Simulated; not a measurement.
# CaH3C3: from a guess to a relaxed structure, part 4 of 4

The task: take a trial cell of CaH3C3 to zero force and stress.

DFT PBE, scalar-relativistic, plane waves, PAW. The steps go on from the part before.

### 7 The same system, input altered

input.yaml

```yaml
crystal:
  lattice:
    - [3.7870345015, 0.0, 0.0]
    - [0.0, 3.7870345015, 0.0]
    - [0.0, 0.0, 3.7870345015]
  atoms:
    - { symbol: Ca, position: [0.0, 0.0, 0.0], spin: 1.0 }
    - { symbol: H, position: [0.5, 0.0, 0.0], spin: 1.0 }
    - { symbol: H, position: [0.0, 0.5, 0.0], spin: 1.0 }
    - { symbol: H, position: [0.0, 0.0, 0.5], spin: 2.0 }
    - { symbol: C, position: [0.0, 0.5, 0.5], spin: 3.0 }
    - { symbol: C, position: [0.5, 0.0, 0.5], spin: 3.0 }
    - { symbol: C, position: [0.5, 0.5, 0.0], spin: 3.0 }
basis:
  ecutwfc: 420
kpoints:
  mp_grid: { grid: [10, 10, 10] }
hamiltonian:
  xc: pbe
scf:
  occupations: { method: gaussian, width: 0.1 }
output:
  forces: true
  eigenvalues: true
  stress: true
relax:
  adjacent_minimum: "off"
  f_tol: 0.01
  max_steps: 80
  cell: { stress_tol: 0.05 }
magnetization:
  spin_polarized: true
```

The run is started by

```
dft run input.yaml --threads 1 --pin off --max-ram 2048MiB --backend cpu --events-out ev --progress --plain --runs-dir out
```

The program printed:

```text
Warning: RAYON_NUM_THREADS=1 ignored (pool sized by the plan → 1); use --threads N
Engine: dft, aarch64-unknown-linux-gnu
Pseudopotentials: kind: paw
Pseudopotential: Ca, paw, valence charge 10, recommended cutoff 420 eV (normal), Ca.paw
Pseudopotential: H, paw, valence charge 1, recommended cutoff 420 eV (normal), H.paw
Pseudopotential: C, paw, valence charge 4, recommended cutoff 420 eV (normal), C.paw
Functional definition: PBE
  parameter kappa = 0.804
  parameter beta = 0.06672455060314922
  exchange = pbe_x(kappa = kappa, mu = beta*pi^2/3)
  correlation = pbe_c(beta = beta)
Crystal: 7 atoms, lattice volume = 54.312 Å³
Basis set: ecut = 420 eV, 1045 PW (Γ), exchange–correlation on 54×54×54 points (8 copies of the dense FFT grid, shifted against one another)
Bands: 27, of which v1, the nominal top of the filled ones, is band 13 counted from 1 (12 counted from 0)
Symmetry: 16 space group operations
Space group: P4/mmm (ITA 123), of the structure as read, at distance tolerance 3.8e-5 Å
Magnetic group: BNS 123.339 (UNI 999), of the structure as read, at distance tolerance 3.8e-5 Å
k-points: 126 of 1000
Non-local potential: Ca, projectors of the file, l = 0: 3, l = 1: 2, l = 2: 2
Non-local potential: H, projectors of the file, l = 0: 2, l = 1: 1
Non-local potential: C, projectors of the file, l = 0: 2, l = 1: 2, l = 2: 1
PAW form: soft (Blöchl's): semilocal exchange-correlation on the pseudo side does not see the compensation charge
PAW one-centre angular grid: Ca, 110 points (default); XC on 64 Gauss nodes
PAW one-centre angular grid: H, 110 points (default); XC on 64 Gauss nodes
PAW one-centre angular grid: C, 110 points (default); XC on 64 Gauss nodes
Initial density: superposition of atomic densities (chi_scale 0.1, normalization cell, long waves kept (reshape's long-wave potential 0.00 eV rms))
Starting moments: Σ|m| = 14 μB on 7 of 7 sites
Initial wavefunctions: pseudopotential atomic-orbital guess
Functional: x = pbe(κ = 0.804, μ = 0.2195149727645171), c = pbe(β = 0.06672455060314922)
SCF iter   1: F=—  HF=-2593.924591 eV  |F-HF|=—  |Δ(HF+E_count)|=         —  Δρ=1.11e-1 (↑1.11e-1 ↓1.07e-1)  dr2=3.52e0  dr2_m=5.46e0  M=4.029 μB ∫|m|=4.029 μB  β_m=0.30  ethr=3.10e-3  ⟨swp⟩=9.8  Hψ=43304  notcnv=0  defer=5
preconditioner: auto → Kerker (q_TF=auto, 2.397 Å⁻¹)  [metal: Δε(μ)=0.006 eV  Ē_g=16.534 eV  σ=0.100 eV  W_gap=0.03  n_scr=18 (ndim 8)  ℏωp=24.2 eV  f_vac=0.000  D(μ)=1.81/eV (n_scr^D=18)]
spin=Collinear: Kerker preconditioning applied to the charge; magnetization (m = ρ↑ − ρ↓) channel mixes plain (no charge-response kernel on spin).
SCF iter   2: F=—  HF=-2597.325674 eV  |F-HF|=—  |Δ(HF+E_count)|=    3.40e0  Δρ=8.64e-2 (↑8.64e-2 ↓8.44e-2)  dr2=1.88e0  dr2_m=3.41e0  M=3.284 μB ∫|m|=3.284 μB  β_m=0.30  ethr=3.10e-3  ⟨swp⟩=2.0  Hψ=12480  notcnv=0  defer=649
SCF iter   3: F=—  HF=-2598.931450 eV  |F-HF|=—  |Δ(HF+E_count)|=    1.61e0  Δρ=6.55e-2 (↑6.25e-2 ↓6.55e-2)  dr2=1.37e-1  dr2_m=2.00e0  M=2.757 μB ∫|m|=2.757 μB  β_m=0.30  ethr=3.10e-3  ⟨swp⟩=2.7  Hψ=11536  notcnv=0  defer=649
SCF iter   4: F=—  HF=-2600.044466 eV  |F-HF|=—  |Δ(HF+E_count)|=    1.11e0  Δρ=5.09e-2 (↑4.94e-2 ↓5.09e-2)  dr2=5.66e-2  dr2_m=1.24e0  M=2.369 μB ∫|m|=2.369 μB  β_m=0.30  ethr=5.48e-4  ⟨swp⟩=2.0  Hψ=11225  notcnv=0  defer=722
SCF iter   5: F=—  HF=-2600.714580 eV  |F-HF|=—  |Δ(HF+E_count)|=   6.70e-1  Δρ=4.12e-2 (↑4.11e-2 ↓4.12e-2)  dr2=5.81e-3  dr2_m=8.41e-1  M=1.937 μB ∫|m|=1.937 μB  β_m=0.30  ethr=2.26e-4  ⟨swp⟩=2.1  Hψ=11198  notcnv=0  defer=722
SCF iter   6: F=—  HF=-2601.166756 eV  |F-HF|=—  |Δ(HF+E_count)|=   4.52e-1  Δρ=3.44e-2 (↑3.44e-2 ↓3.35e-2)  dr2=1.75e-3  dr2_m=5.74e-1  M=1.591 μB ∫|m|=1.592 μB  β_m=0.30  ethr=2.32e-5  ⟨swp⟩=2.0  Hψ=10473  notcnv=0  defer=722
SCF iter   7: F=—  HF=-2601.465879 eV  |F-HF|=—  |Δ(HF+E_count)|=   2.99e-1  Δρ=2.86e-2 (↑2.86e-2 ↓2.80e-2)  dr2=5.48e-4  dr2_m=3.99e-1  M=1.292 μB ∫|m|=1.296 μB  β_m=0.30  ethr=7.01e-6  ⟨swp⟩=2.0  Hψ=8697  notcnv=0  defer=722
SCF iter   8: F=—  HF=-2601.666127 eV  |F-HF|=—  |Δ(HF+E_count)|=   2.00e-1  Δρ=2.41e-2 (↑2.41e-2 ↓2.36e-2)  dr2=3.57e-4  dr2_m=2.82e-1  M=1.036 μB ∫|m|=1.055 μB  β_m=0.30  ethr=2.19e-6  ⟨swp⟩=2.2  Hψ=9139  notcnv=0  defer=722
Mixer restart at iter 8: flushing history
spin-set hold released at iteration 8 (site moments contracting): the magnetisation degrees of freedom join the quasi-Newton model from the next iteration; the mixer history was flushed
SCF iter   9: F=—  HF=-2601.803056 eV  |F-HF|=—  |Δ(HF+E_count)|=   1.37e-1  Δρ=2.03e-2 (↑2.03e-2 ↓1.98e-2)  dr2=3.03e-4  dr2_m=2.00e-1  M=0.833 μB ∫|m|=0.870 μB  β_m=0.42  ethr=1.43e-6  ⟨swp⟩=2.2  Hψ=8868  notcnv=0  defer=722
[... 9 lines left out ...]
WARN: the starting moments were not kept: the SCF closed with an absolute magnetisation of 1.9e-6 μB, where they sum to 14 μB in size (7 sites). That is at most 0.1 of that sum. Measured as dr2_m measures the in/out step, that magnetisation stands 4.9e-13 eV from none, at or under the dr2_threshold of 1.0e-7 eV: it is no larger than a step whose dr2_m would equal this threshold. The system may hold no moment; this SCF shows only that its start led to no more than that. To try another start: raise the starting moments (crystal.atoms[].spin, magnetization.per_species, magnetization.initial_magnetization, or on a non-collinear deck that types none of these the spinor_matrix: blocks that start its atoms; where the total moment is fixed, keep their sum and leave initial_magnetization as it is; typed ones take the place of any that the run laid by itself, positive ones on a crystal's lanthanoids without a Hubbard term where scf.initial_density.shell_occupations: [] is typed) or, if the notice of its spin-set hold's release reads "site moments contracting" or "site moments show no strong build", lengthen the hold (scf.mixing.spin_hold: { on: { confirm: 4 } }). Each may lead to a state that holds a moment. A second SCF, from the converged charge density, with the starting moments and any scf.initial_density.shell_occupations laid on it anew, would have followed, and was not run: the deck does not ask for one (magnetization.retry_lost_moments is false, the default). To let it run, set magnetization.retry_lost_moments: true and run the deck again, where that key's refused combinations let it; where memory then withholds it, that run's warning says so.
SCF 1 converged in 18 iterations: F = -2602.085786 eV  dr2 = 1.55e-11
relax step   1: F+E_penalty+E_count = -2602.08578571 eV  Δ(F+E_penalty+E_count) = +0.000e0 eV  max|allowed force component| = 1.710e-29 eV/Å  Δτ_max = 0.0000 Å  P = +0.475 GPa  Ω = 54.312 Å³  (18 SCF iters, dr2 threshold 1.00e-7 eV, accepted)
Crystal: 7 atoms, lattice volume = 54.587 Å³
Initial density: handed on by an earlier stage of this run
Starting moments: Σ|m| = 14 μB on 7 of 7 sites; this step starts from the density that it was given
Initial wavefunctions: those handed on with the density
iter 1 solved again at ethr=4.50e-7 eV; its pass at ethr=3.10e-3 eV (dr2=1.12e-4 eV) is discarded
SCF iter   1: F=—  HF=-2602.085454 eV  |F-HF|=—  |Δ(HF+E_count)|=         —  Δρ=5.26e-4 (↑5.10e-4 ↓5.26e-4)  dr2=1.09e-4  dr2_m=1.21e-4  M=-0.017 μB ∫|m|=0.017 μB  β_m=0.30  ethr=4.50e-7  ⟨swp⟩=2.0  Hψ=32834  notcnv=0
preconditioner: auto → Kerker (q_TF=auto, 2.395 Å⁻¹)  [metal: Δε(μ)=0.017 eV  Ē_g=16.190 eV  σ=0.100 eV  W_gap=0.10  n_scr=18 (ndim 8)  ℏωp=24.1 eV  f_vac=0.000  D(μ)=1.95/eV (n_scr^D=18)]
spin=Collinear: Kerker preconditioning applied to the charge; magnetization (m = ρ↑ − ρ↓) channel mixes plain (no charge-response kernel on spin).
SCF iter   2: F=—  HF=-2602.085552 eV  |F-HF|=—  |Δ(HF+E_count)|=   9.78e-5  Δρ=3.96e-4 (↑3.89e-4 ↓3.96e-4)  dr2=6.30e-5  dr2_m=6.97e-5  M=-0.013 μB ∫|m|=0.014 μB  β_m=0.65  ethr=4.35e-7  ⟨swp⟩=1.0  Hψ=6804  notcnv=0
SCF iter   3: F=—  HF=-2602.085687 eV  |F-HF|=—  |Δ(HF+E_count)|=   1.35e-4  Δρ=7.36e-5 (↑6.09e-5 ↓7.36e-5)  dr2=2.42e-6  dr2_m=1.90e-6  M=-0.002 μB ∫|m|=0.003 μB  β_m=0.82  ethr=2.52e-7  ⟨swp⟩=2.0  Hψ=8826  notcnv=0
iter 4 did not close the SCF: its close was put off for a magnetic moment that had not settled (scf_convergence_deferred on its scf_iter line)
SCF iter   4: F=-2602.085689 eV  HF=-2602.085689 eV  |F-HF|=1.78e-7  |Δ(HF+E_count)|=   1.96e-6  Δρ=2.23e-5 (↑2.00e-5 ↓2.23e-5)  dr2=1.91e-7  dr2_m=1.86e-7  M=-0.000 μB ∫|m|=0.001 μB  β_m=0.91  ethr=2.26e-9  ⟨swp⟩=5.1  Hψ=24855  notcnv=0
iter 5 did not close the SCF: its close was put off for a magnetic moment that had not settled (scf_convergence_deferred on its scf_iter line)
SCF iter   5: F=-2602.085690 eV  HF=-2602.085690 eV  |F-HF|=7.13e-9  |Δ(HF+E_count)|=   2.92e-7  Δρ=3.26e-6 (↑2.68e-6 ↓3.26e-6)  dr2=4.80e-9  dr2_m=3.37e-9  M=-0.000 μB ∫|m|=0.000 μB  β_m=0.96  ethr=7.63e-10  ⟨swp⟩=1.7  Hψ=17303  notcnv=0
iter 6 did not close the SCF: its close was put off for a magnetic moment that had not settled (scf_convergence_deferred on its scf_iter line)
SCF iter   6: F=-2602.085690 eV  HF=-2602.085690 eV  |F-HF|=2.35e-9  |Δ(HF+E_count)|=   1.11e-8  Δρ=1.25e-6 (↑1.25e-6 ↓1.14e-6)  dr2=3.51e-9  dr2_m=2.15e-10  M=-0.000 μB ∫|m|=0.000 μB  β_m=0.90  ethr=1.92e-11  ⟨swp⟩=1.0  Hψ=16776  notcnv=0
Step cancelled. What follows is not a result of the run: it is the report of the last solve that finished, which converged after 18 SCF iterations.
Magnetization: -0.0000 μB (12.5000 up, 12.5000 down)
Absolute magnetization: 0.0000 μB (∫|ρ↑−ρ↓|, with the PAW one-centre terms)
Spin contamination: 0.0000 ħ² per cell (⟨S²⟩ above its minimum at these occupations)
Per-site moments (μB) at R_I (Å): [(4.952275114994813e-8, 0.781075865934375), (5.01101114360263e-8, 0.781075865934375), (5.011011139128989e-8, 0.781075865934375), (4.9929566966128736e-8, 0.781075865934375), (-2.0927877616654824e-7, 0.781075865934375), (-2.0927877610643677e-7, 0.781075865934375), (-2.0695545490063578e-7, 0.781075865934375)]
Free energy (F): -2602.085786 eV
Harris-Foulkes:  -2602.085786 eV  (|F-HF|=9.09e-12)
Internal energy: -2602.076228 eV  (E = F + TS)
E sigma→0 (E₀):  -2602.081007 eV
Entropy (-TS):   -0.009558 eV (-1.365 meV/atom)
Fermi energy:    7.868927 eV
--- Per-component energies (eV) ---
  E_band       = -99.359922
  E_kinetic    = 552.126606
  E_local      = -858.944306  (includes V_loc(G=0)·N_el)
  E_nonlocal   = 153.048382
  E_hartree    = 254.755941
  E_xc         = -301.547313
  E_vxc        = -375.923300  (∫ρ·V_xc dr)
  E_paw        = -1151.942237  (= ΣΔE_a)
  E_vpaw       = -79.176186  (= ΣTr[D̂ρ^β])
  E_aug_tail   = -0.003003  (compensation charges beyond the density's cutoff)
  E_ewald      = -1249.570297
  E_smearing   = -0.009558  (= −TS)
  E_closure    = 0.000000  (closes the sum)
  Σ components = -2602.085786   (vs F -2602.085786, Δ=0.00e0)
--- Forces (eV/Å), atoms counted from 1 ---
  atom   1  Ca    -0.00000000    -0.00000000     0.00000000
  atom   2  H     -0.00000000     0.00000000     0.00000000
  atom   3  H      0.00000000     0.00000000     0.00000000
  atom   4  H     -0.00000000     0.00000000     0.00000000
  atom   5  C      0.00000000    -0.00000000     0.00000000
  atom   6  C     -0.00000000    -0.00000000     0.00000000
  atom   7  C      0.00000000     0.00000000     0.00000000
  max |Σ_I F_I| component: 3.49e-29 eV/Å
--- Stress (GPa, compression-positive) ---
        0.475160       0.000000       0.000000
        0.000000       0.475160       0.000000
        0.000000       0.000000       0.475138
  P = ⅓ Tr σ = 0.4752 GPa (4.752 kbar)
--- Band table (eV; the first three rows and the last of 252) ---
  k-point 0 ↑: bands = ["-31.3563", "-12.5332", "-12.5332", "-12.5332", "-5.7531", "-0.8306", "-0.8306", "4.7059", "4.7059", "4.7059", "6.3498", "6.3498", "8.0576", "8.0576", "8.0576", "8.3997", "10.7215", "10.7215", "10.7215", "13.0141", "13.0141", "13.0141", "19.5696", "19.5696", "20.9641", "23.9167", "23.9167"]
  k-point 1 ↑: bands = ["-31.3546", "-12.5765", "-12.5306", "-12.5306", "-5.6435", "-0.9741", "-0.7521", "4.6945", "4.7316", "4.7316", "5.5863", "6.4169", "7.9200", "7.9200", "8.6964", "8.8721", "10.6323", "10.6323", "10.6463", "13.0388", "13.2830", "13.2830", "19.1495", "19.5835", "21.1226", "23.7434", "23.8538"]
  k-point 2 ↑: bands = ["-31.3501", "-12.6865", "-12.5239", "-12.5239", "-5.3297", "-1.3931", "-0.5190", "4.4181", "4.7973", "4.8003", "4.8003", "6.5726", "7.6047", "7.6047", "9.3455", "10.1644", "10.4094", "10.4094", "10.5102", "13.1049", "13.9579", "13.9579", "18.1596", "19.6256", "21.5138", "23.3166", "23.4897"]
  k-point 125 ↓: bands = ["-31.3034", "-12.8356", "-12.8356", "-12.8356", "-1.5442", "-1.5442", "-1.5442", "1.6955", "1.6955", "1.6955", "3.2154", "10.4692", "10.4692", "10.4692", "11.0900", "11.0900", "13.5376", "13.5376", "14.0958", "14.3357", "14.3357", "14.3357", "14.4216", "14.4216", "14.4216", "24.7918", "24.7918"]
End of that report.
Error: SIGTERM received: cancelled by the caller after 6 completed SCF iterations
```

It took 58 s on 1 thread of Arm Neoverse V1, shared host.

### 8 Why it ended so

The clock ran out, after 6 SCF iterations. It gives no final result.

The size of the job: 7 atoms, 27 bands, 1 geometry steps done, 24 SCF cycles over all loops.

What to do: restart with a longer limit.

### 9 Summary of results

The summary covers parts 1 to 4. Changes of volume or cell count from the first structure of part 1.

| quantity | value |
| --- | --- |
| symmetry at the end (tolerance 0.05 Å) | space group Pm-3m (No. 221) |
| conventional cell | a = 3.793 Å, b = 3.793 Å, c = 3.793 Å, α = 90.00°, β = 90.00°, γ = 90.00° |
| volume | 7.80 Å³/atom |
| energy over the elements (uncorrected; H, N, O, F and Cl as molecules) | +2.18 eV/atom |
| gap on the mesh | none (metal) |

In words: The space group Pm-3m (No. 221) is kept, and the volume per atom shrinks by 38.1 % from the first guess. The formation energy is positive, so the separate elements lie lower. No finished test with a distortion of lower symmetry is shown, so the end may be a saddle point. Other magnetic orders were not searched.
